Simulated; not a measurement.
Molecular dynamics of MgH7Cl2O12

Input file:

```yaml
crystal:
  lattice:
    - [5.7401, -4.0008, 0.0]
    - [5.7401, 4.0008, 0.0]
    - [-2.254186, 0.0, 5.491658]
  atoms:
    - { symbol: Mg, position: [0.0, 0.0, 0.0] }
    - { symbol: H, position: [0.724, 0.348, 0.121] }
    - { symbol: H, position: [0.652, 0.276, 0.879] }
    - { symbol: H, position: [0.276, 0.652, 0.879] }
    - { symbol: H, position: [0.348, 0.724, 0.121] }
    - { symbol: H, position: [0.975, 0.777, 0.222] }
    - { symbol: H, position: [0.025, 0.223, 0.778] }
    - { symbol: H, position: [0.777, 0.975, 0.222] }
    - { symbol: Cl, position: [0.2974, 0.2974, 0.3935] }
    - { symbol: Cl, position: [0.7026, 0.7026, 0.6065] }
    - { symbol: O, position: [0.1627, 0.1627, 0.3207] }
    - { symbol: O, position: [0.8373, 0.8373, 0.6793] }
    - { symbol: O, position: [0.1863, 0.4779, 0.3056] }
    - { symbol: O, position: [0.5221, 0.8137, 0.6944] }
    - { symbol: O, position: [0.8137, 0.5221, 0.6944] }
    - { symbol: O, position: [0.4779, 0.1863, 0.3056] }
    - { symbol: O, position: [0.3507, 0.3507, 0.6526] }
    - { symbol: O, position: [0.6493, 0.6493, 0.3474] }
    - { symbol: O, position: [0.7487, 0.2513, 0.0] }
    - { symbol: O, position: [0.2513, 0.7487, 0.0] }
    - { symbol: O, position: [0.8987, 0.8987, 0.2218] }
    - { symbol: O, position: [0.1013, 0.1013, 0.7782] }
basis:
  ecutwfc: 420.0
kpoints:
  mp_grid: { grid: [2, 2, 2] }
hamiltonian:
  xc: pbesol
scf:
  occupations: { method: fermi_dirac, width: 0.05 }
  lower_state_search: "off"
md:
  timestep: 0.5
  n_steps: 90
  ensemble: nvt_nose_hoover
  temperature: 1200.0
  initial_velocities: maxwell_boltzmann
  seed: 634673
  nose_hoover: { tau: 50.0, chain_length: 3 }
```

Run as:

```bash
$ dft run input.yaml --threads 1 --pin off --max-ram 3072MiB --backend cpu --events-out ev --progress --plain --runs-dir out
```

It starts from an unrelaxed structure (largest force component 11.94 eV/Å).

Output, in part (step lines):

```
md step     0: t =     0.00 fs  T =  1200.0 K  F+E_penalty+E_count = -10852.44982572 eV  E_kin = 3.257352 eV  conserved = -10849.19247375 eV  (20 SCF iters)
md step     1: t =     0.50 fs  T =  1441.2 K  F+E_penalty+E_count = -10853.15606502 eV  E_kin = 3.911975 eV  conserved = -10849.24406996 eV  (13 SCF iters)
md step     2: t =     1.00 fs  T =  2074.5 K  F+E_penalty+E_count = -10854.97449089 eV  E_kin = 5.631233 eV  conserved = -10849.34296346 eV  (16 SCF iters)
md step     3: t =     1.50 fs  T =  2583.3 K  F+E_penalty+E_count = -10856.39189402 eV  E_kin = 7.012316 eV  conserved = -10849.37800792 eV  (16 SCF iters)
md step     4: t =     2.00 fs  T =  2701.3 K  F+E_penalty+E_count = -10856.69136854 eV  E_kin = 7.332450 eV  conserved = -10849.35433277 eV  (17 SCF iters)
md step     5: t =     2.50 fs  T =  2477.6 K  F+E_penalty+E_count = -10856.05142810 eV  E_kin = 6.725404 eV  conserved = -10849.31680027 eV  (11 SCF iters)
md step     6: t =     3.00 fs  T =  2078.9 K  F+E_penalty+E_count = -10854.94602559 eV  E_kin = 5.643188 eV  conserved = -10849.28824480 eV  (9 SCF iters)
md step     7: t =     3.50 fs  T =  1651.5 K  F+E_penalty+E_count = -10853.77431941 eV  E_kin = 4.482895 eV  conserved = -10849.27169124 eV  (9 SCF iters)
md step     8: t =     4.00 fs  T =  1287.0 K  F+E_penalty+E_count = -10852.78113898 eV  E_kin = 3.493610 eV  conserved = -10849.26343098 eV  (9 SCF iters)
md step     9: t =     4.50 fs  T =  1033.9 K  F+E_penalty+E_count = -10852.09388303 eV  E_kin = 2.806516 eV  conserved = -10849.25976130 eV  (8 SCF iters)
md step    10: t =     5.00 fs  T =   914.3 K  F+E_penalty+E_count = -10851.77093966 eV  E_kin = 2.481898 eV  conserved = -10849.25855450 eV  (13 SCF iters)
md step    11: t =     5.50 fs  T =   935.7 K  F+E_penalty+E_count = -10851.83187321 eV  E_kin = 2.539789 eV  conserved = -10849.25897160 eV  (9 SCF iters)
md step    12: t =     6.00 fs  T =  1095.1 K  F+E_penalty+E_count = -10852.26972377 eV  E_kin = 2.972674 eV  conserved = -10849.26116674 eV  (6 SCF iters)
md step    13: t =     6.50 fs  T =  1379.0 K  F+E_penalty+E_count = -10853.04880999 eV  E_kin = 3.743297 eV  conserved = -10849.26629957 eV  (8 SCF iters)
md step    14: t =     7.00 fs  T =  1756.5 K  F+E_penalty+E_count = -10854.08819051 eV  E_kin = 4.767922 eV  conserved = -10849.27668587 eV  (9 SCF iters)
md step    15: t =     7.50 fs  T =  2168.2 K  F+E_penalty+E_count = -10855.23033558 eV  E_kin = 5.885449 eV  conserved = -10849.29532276 eV  (10 SCF iters)
md step    16: t =     8.00 fs  T =  2514.3 K  F+E_penalty+E_count = -10856.20573097 eV  E_kin = 6.824954 eV  conserved = -10849.32304813 eV  (11 SCF iters)
md step    17: t =     8.50 fs  T =  2660.0 K  F+E_penalty+E_count = -10856.64017858 eV  E_kin = 7.220402 eV  conserved = -10849.35151635 eV  (12 SCF iters)
md step    18: t =     9.00 fs  T =  2493.6 K  F+E_penalty+E_count = -10856.20556787 eV  E_kin = 6.768696 eV  conserved = -10849.35647369 eV  (11 SCF iters)
md step    19: t =     9.50 fs  T =  2052.3 K  F+E_penalty+E_count = -10854.97753443 eV  E_kin = 5.570813 eV  conserved = -10849.31432163 eV  (13 SCF iters)
md step    20: t =    10.00 fs  T =  1603.0 K  F+E_penalty+E_count = -10853.70659974 eV  E_kin = 4.351300 eV  conserved = -10849.25252385 eV  (16 SCF iters)
md step    21: t =    10.50 fs  T =  1468.9 K  F+E_penalty+E_count = -10853.34397943 eV  E_kin = 3.987273 eV  conserved = -10849.24487771 eV  (11 SCF iters)
md step    22: t =    11.00 fs  T =  1695.7 K  F+E_penalty+E_count = -10854.02095491 eV  E_kin = 4.602965 eV  conserved = -10849.29658572 eV  (12 SCF iters)
md step    23: t =    11.50 fs  T =  2033.8 K  F+E_penalty+E_count = -10854.98688889 eV  E_kin = 5.520547 eV  conserved = -10849.33319786 eV  (12 SCF iters)
md step    24: t =    12.00 fs  T =  2249.6 K  F+E_penalty+E_count = -10855.58992670 eV  E_kin = 6.106356 eV  conserved = -10849.33612965 eV  (13 SCF iters)
md step    25: t =    12.50 fs  T =  2265.9 K  F+E_penalty+E_count = -10855.64137929 eV  E_kin = 6.150803 eV  conserved = -10849.32700216 eV  (10 SCF iters)
md step    26: t =    13.00 fs  T =  2097.9 K  F+E_penalty+E_count = -10855.18591100 eV  E_kin = 5.694569 eV  conserved = -10849.31113160 eV  (11 SCF iters)
md step    27: t =    13.50 fs  T =  1808.3 K  F+E_penalty+E_count = -10854.39753001 eV  E_kin = 4.908585 eV  conserved = -10849.29304250 eV  (12 SCF iters)
md step    28: t =    14.00 fs  T =  1481.0 K  F+E_penalty+E_count = -10853.50820045 eV  E_kin = 4.020031 eV  conserved = -10849.27857986 eV  (9 SCF iters)
md step    29: t =    14.50 fs  T =  1189.4 K  F+E_penalty+E_count = -10852.71891398 eV  E_kin = 3.228603 eV  conserved = -10849.26941612 eV  (12 SCF iters)
md step    30: t =    15.00 fs  T =   983.1 K  F+E_penalty+E_count = -10852.16324052 eV  E_kin = 2.668521 eV  conserved = -10849.26460910 eV  (14 SCF iters)
md step    31: t =    15.50 fs  T =   888.8 K  F+E_penalty+E_count = -10851.91335482 eV  E_kin = 2.412610 eV  conserved = -10849.26276777 eV  (8 SCF iters)
md step    32: t =    16.00 fs  T =   916.7 K  F+E_penalty+E_count = -10851.99699489 eV  E_kin = 2.488458 eV  conserved = -10849.26308364 eV  (7 SCF iters)
md step    33: t =    16.50 fs  T =  1064.3 K  F+E_penalty+E_count = -10852.40814759 eV  E_kin = 2.888933 eV  conserved = -10849.26566801 eV  (10 SCF iters)
md step    34: t =    17.00 fs  T =  1315.4 K  F+E_penalty+E_count = -10853.10533698 eV  E_kin = 3.570471 eV  conserved = -10849.27164807 eV  (9 SCF iters)
md step    35: t =    17.50 fs  T =  1634.9 K  F+E_penalty+E_count = -10853.99619829 eV  E_kin = 4.437860 eV  conserved = -10849.28302607 eV  (9 SCF iters)
md step    36: t =    18.00 fs  T =  1959.9 K  F+E_penalty+E_count = -10854.91197938 eV  E_kin = 5.319964 eV  conserved = -10849.30158814 eV  (10 SCF iters)
md step    37: t =    18.50 fs  T =  2194.7 K  F+E_penalty+E_count = -10855.59139518 eV  E_kin = 5.957428 eV  conserved = -10849.32534690 eV  (14 SCF iters)
md step    38: t =    19.00 fs  T =  2231.1 K  F+E_penalty+E_count = -10855.72786600 eV  E_kin = 6.056200 eV  conserved = -10849.34268250 eV  (14 SCF iters)
md step    39: t =    19.50 fs  T =  2015.5 K  F+E_penalty+E_count = -10855.15384371 eV  E_kin = 5.470864 eV  conserved = -10849.33349059 eV  (12 SCF iters)
md step    40: t =    20.00 fs  T =  1641.0 K  F+E_penalty+E_count = -10854.11424448 eV  E_kin = 4.454436 eV  conserved = -10849.29199146 eV  (16 SCF iters)
md step    41: t =    20.50 fs  T =  1350.0 K  F+E_penalty+E_count = -10853.29832306 eV  E_kin = 3.664626 eV  conserved = -10849.25056205 eV  (11 SCF iters)
md step    42: t =    21.00 fs  T =  1355.6 K  F+E_penalty+E_count = -10853.33497150 eV  E_kin = 3.679741 eV  conserved = -10849.25810824 eV  (13 SCF iters)
md step    43: t =    21.50 fs  T =  1618.3 K  F+E_penalty+E_count = -10854.11521707 eV  E_kin = 4.392850 eV  conserved = -10849.30972964 eV  (13 SCF iters)
md step    44: t =    22.00 fs  T =  1883.8 K  F+E_penalty+E_count = -10854.88596014 eV  E_kin = 5.113458 eV  conserved = -10849.34124844 eV  (14 SCF iters)
md step    45: t =    22.50 fs  T =  1966.4 K  F+E_penalty+E_count = -10855.11919622 eV  E_kin = 5.337581 eV  conserved = -10849.32931937 eV  (15 SCF iters)
md step    46: t =    23.00 fs  T =  1878.2 K  F+E_penalty+E_count = -10854.87962626 eV  E_kin = 5.098176 eV  conserved = -10849.30749742 eV  (14 SCF iters)
md step    47: t =    23.50 fs  T =  1704.7 K  F+E_penalty+E_count = -10854.41900792 eV  E_kin = 4.627277 eV  conserved = -10849.29705687 eV  (13 SCF iters)
md step    48: t =    24.00 fs  T =  1497.0 K  F+E_penalty+E_count = -10853.86779516 eV  E_kin = 4.063632 eV  conserved = -10849.29061267 eV  (13 SCF iters)
md step    49: t =    24.50 fs  T =  1285.2 K  F+E_penalty+E_count = -10853.30146240 eV  E_kin = 3.488579 eV  conserved = -10849.28274677 eV  (15 SCF iters)
md step    50: t =    25.00 fs  T =  1104.5 K  F+E_penalty+E_count = -10852.81790881 eV  E_kin = 2.998099 eV  conserved = -10849.27538436 eV  (16 SCF iters)
md step    51: t =    25.50 fs  T =   990.5 K  F+E_penalty+E_count = -10852.51606787 eV  E_kin = 2.688683 eV  conserved = -10849.27048272 eV  (10 SCF iters)
md step    52: t =    26.00 fs  T =   968.1 K  F+E_penalty+E_count = -10852.46463368 eV  E_kin = 2.627807 eV  conserved = -10849.26835837 eV  (9 SCF iters)
md step    53: t =    26.50 fs  T =  1047.7 K  F+E_penalty+E_count = -10852.69310955 eV  E_kin = 2.844028 eV  conserved = -10849.26882473 eV  (9 SCF iters)
md step    54: t =    27.00 fs  T =  1225.5 K  F+E_penalty+E_count = -10853.19217414 eV  E_kin = 3.326609 eV  conserved = -10849.27210290 eV  (8 SCF iters)
md step    55: t =    27.50 fs  T =  1481.6 K  F+E_penalty+E_count = -10853.90998416 eV  E_kin = 4.021740 eV  conserved = -10849.27905563 eV  (7 SCF iters)
md step    56: t =    28.00 fs  T =  1776.5 K  F+E_penalty+E_count = -10854.74105824 eV  E_kin = 4.822103 eV  conserved = -10849.29065789 eV  (6 SCF iters)
md step    57: t =    28.50 fs  T =  2048.0 K  F+E_penalty+E_count = -10855.51655663 eV  E_kin = 5.559100 eV  conserved = -10849.30627390 eV  (11 SCF iters)
md step    58: t =    29.00 fs  T =  2219.5 K  F+E_penalty+E_count = -10856.02271678 eV  E_kin = 6.024798 eV  conserved = -10849.32045260 eV  (15 SCF iters)
md step    59: t =    29.50 fs  T =  2234.1 K  F+E_penalty+E_count = -10856.09152085 eV  E_kin = 6.064472 eV  conserved = -10849.32122237 eV  (14 SCF iters)
md step    60: t =    30.00 fs  T =  2113.6 K  F+E_penalty+E_count = -10855.77195025 eV  E_kin = 5.737201 eV  conserved = -10849.30031940 eV  (16 SCF iters)
md step    61: t =    30.50 fs  T =  1981.0 K  F+E_penalty+E_count = -10855.41619269 eV  E_kin = 5.377406 eV  conserved = -10849.27665485 eV  (11 SCF iters)
md step    62: t =    31.00 fs  T =  1958.5 K  F+E_penalty+E_count = -10855.38965470 eV  E_kin = 5.316216 eV  conserved = -10849.28402910 eV  (13 SCF iters)
md step    63: t =    31.50 fs  T =  2025.0 K  F+E_penalty+E_count = -10855.62766155 eV  E_kin = 5.496649 eV  conserved = -10849.31342334 eV  (15 SCF iters)
md step    64: t =    32.00 fs  T =  2051.8 K  F+E_penalty+E_count = -10855.74518705 eV  E_kin = 5.569587 eV  conserved = -10849.32853232 eV  (15 SCF iters)
md step    65: t =    32.50 fs  T =  1965.6 K  F+E_penalty+E_count = -10855.52919580 eV  E_kin = 5.335542 eV  conserved = -10849.31690811 eV  (12 SCF iters)
md step    66: t =    33.00 fs  T =  1810.7 K  F+E_penalty+E_count = -10855.12011544 eV  E_kin = 4.915042 eV  conserved = -10849.29991987 eV  (13 SCF iters)
md step    67: t =    33.50 fs  T =  1662.2 K  F+E_penalty+E_count = -10854.73765377 eV  E_kin = 4.511850 eV  conserved = -10849.29417845 eV  (13 SCF iters)
md step    68: t =    34.00 fs  T =  1542.8 K  F+E_penalty+E_count = -10854.44127517 eV  E_kin = 4.188002 eV  conserved = -10849.29701520 eV  (14 SCF iters)
md step    69: t =    34.50 fs  T =  1429.3 K  F+E_penalty+E_count = -10854.15828502 eV  E_kin = 3.879787 eV  conserved = -10849.29930375 eV  (9 SCF iters)
md step    70: t =    35.00 fs  T =  1299.7 K  F+E_penalty+E_count = -10853.82274300 eV  E_kin = 3.527891 eV  conserved = -10849.29459316 eV  (17 SCF iters)
md step    71: t =    35.50 fs  T =  1166.5 K  F+E_penalty+E_count = -10853.47157946 eV  E_kin = 3.166400 eV  conserved = -10849.28595900 eV  (11 SCF iters)
md step    72: t =    36.00 fs  T =  1066.8 K  F+E_penalty+E_count = -10853.21056424 eV  E_kin = 2.895784 eV  conserved = -10849.27852905 eV  (11 SCF iters)
md step    73: t =    36.50 fs  T =  1036.2 K  F+E_penalty+E_count = -10853.13947871 eV  E_kin = 2.812662 eV  conserved = -10849.27471304 eV  (9 SCF iters)
md step    74: t =    37.00 fs  T =  1093.1 K  F+E_penalty+E_count = -10853.31041235 eV  E_kin = 2.967262 eV  conserved = -10849.27520184 eV  (9 SCF iters)
md step    75: t =    37.50 fs  T =  1233.2 K  F+E_penalty+E_count = -10853.71311707 eV  E_kin = 3.347470 eV  conserved = -10849.28058803 eV  (9 SCF iters)
md step    76: t =    38.00 fs  T =  1425.6 K  F+E_penalty+E_count = -10854.26591393 eV  E_kin = 3.869857 eV  conserved = -10849.29159408 eV  (8 SCF iters)
md step    77: t =    38.50 fs  T =  1611.9 K  F+E_penalty+E_count = -10854.80949114 eV  E_kin = 4.375550 eV  conserved = -10849.30736450 eV  (10 SCF iters)
md step    78: t =    39.00 fs  T =  1715.6 K  F+E_penalty+E_count = -10855.12939683 eV  E_kin = 4.656826 eV  conserved = -10849.32170891 eV  (12 SCF iters)
md step    79: t =    39.50 fs  T =  1680.6 K  F+E_penalty+E_count = -10855.05849213 eV  E_kin = 4.561874 eV  conserved = -10849.32084806 eV  (13 SCF iters)
md step    80: t =    40.00 fs  T =  1538.8 K  F+E_penalty+E_count = -10854.67213651 eV  E_kin = 4.177093 eV  conserved = -10849.29557730 eV  (16 SCF iters)
md step    81: t =    40.50 fs  T =  1431.6 K  F+E_penalty+E_count = -10854.37677763 eV  E_kin = 3.886018 eV  conserved = -10849.26944455 eV  (13 SCF iters)
md step    82: t =    41.00 fs  T =  1487.3 K  F+E_penalty+E_count = -10854.55724088 eV  E_kin = 4.037134 eV  conserved = -10849.27740518 eV  (13 SCF iters)
md step    83: t =    41.50 fs  T =  1675.7 K  F+E_penalty+E_count = -10855.12167437 eV  E_kin = 4.548754 eV  conserved = -10849.30710467 eV  (15 SCF iters)
md step    84: t =    42.00 fs  T =  1846.0 K  F+E_penalty+E_count = -10855.63691320 eV  E_kin = 5.010984 eV  conserved = -10849.33432281 eV  (15 SCF iters)
md step    85: t =    42.50 fs  T =  1849.8 K  F+E_penalty+E_count = -10855.68570465 eV  E_kin = 5.021342 eV  conserved = -10849.34552403 eV  (11 SCF iters)
md step    86: t =    43.00 fs  T =  1635.3 K  F+E_penalty+E_count = -10855.11087130 eV  E_kin = 4.439090 eV  conserved = -10849.32712298 eV  (13 SCF iters)
md step    87: t =    43.50 fs  T =  1304.6 K  F+E_penalty+E_count = -10854.19636405 eV  E_kin = 3.541172 eV  conserved = -10849.28877275 eV  (14 SCF iters)
md step    88: t =    44.00 fs  T =  1046.3 K  F+E_penalty+E_count = -10853.49313685 eV  E_kin = 2.840103 eV  conserved = -10849.26939917 eV  (14 SCF iters)
md step    89: t =    44.50 fs  T =   958.1 K  F+E_penalty+E_count = -10853.28021073 eV  E_kin = 2.600744 eV  conserved = -10849.28142999 eV  (11 SCF iters)
md step    90: t =    45.00 fs  T =   985.8 K  F+E_penalty+E_count = -10853.38498138 eV  E_kin = 2.675852 eV  conserved = -10849.29744077 eV  (17 SCF iters)
```

The run went to its last step. The conserved energy wandered by up to 8.4 meV per atom (net -4.8 meV per atom), which is poor conservation. The mean temperature of the second half is 29 % above the set value. A run of 0.045 ps of so small a system gives no equilibrium averages. Limits of this set-up: coarse k mesh, odd electron count without spin.

Mean squared displacements from the first frame to the last, about the centre of mass: Mg 0.03 Å², H 0.83 Å², Cl 0.08 Å², O 0.13 Å².

Last frame:

```xyz
22
Lattice="5.7401 -4.0008 0.0000 5.7401 4.0008 0.0000 -2.2542 0.0000 5.4917" Properties=species:S:1:pos:R:3
Mg -0.075 0.169 0.004
H 5.968 -1.447 0.797
H 2.915 -1.215 4.716
H 3.574 1.430 4.622
H 6.247 1.378 0.807
H 10.634 -0.902 1.599
H 0.070 -0.896 3.967
H 9.249 0.608 2.041
Cl 2.716 -0.117 1.996
Cl 6.445 0.084 3.424
O 1.317 -0.346 1.599
O 7.838 0.386 3.683
O 3.275 0.996 1.244
O 5.688 1.252 3.862
O 6.070 -1.070 4.194
O 3.533 -1.232 1.595
O 2.711 0.018 3.350
O 6.323 -0.047 1.945
O 5.783 -1.773 -0.001
O 5.948 1.899 0.112
O 9.905 -0.102 1.492
O -0.611 -0.051 4.482
```

Time of the run: 12 min on 1 thread of Intel(R) Xeon(R) Platinum 8259CL CPU @ 2.50GHz (Skylake/Cascade Lake), on a shared host, peak memory 0.69 GiB.
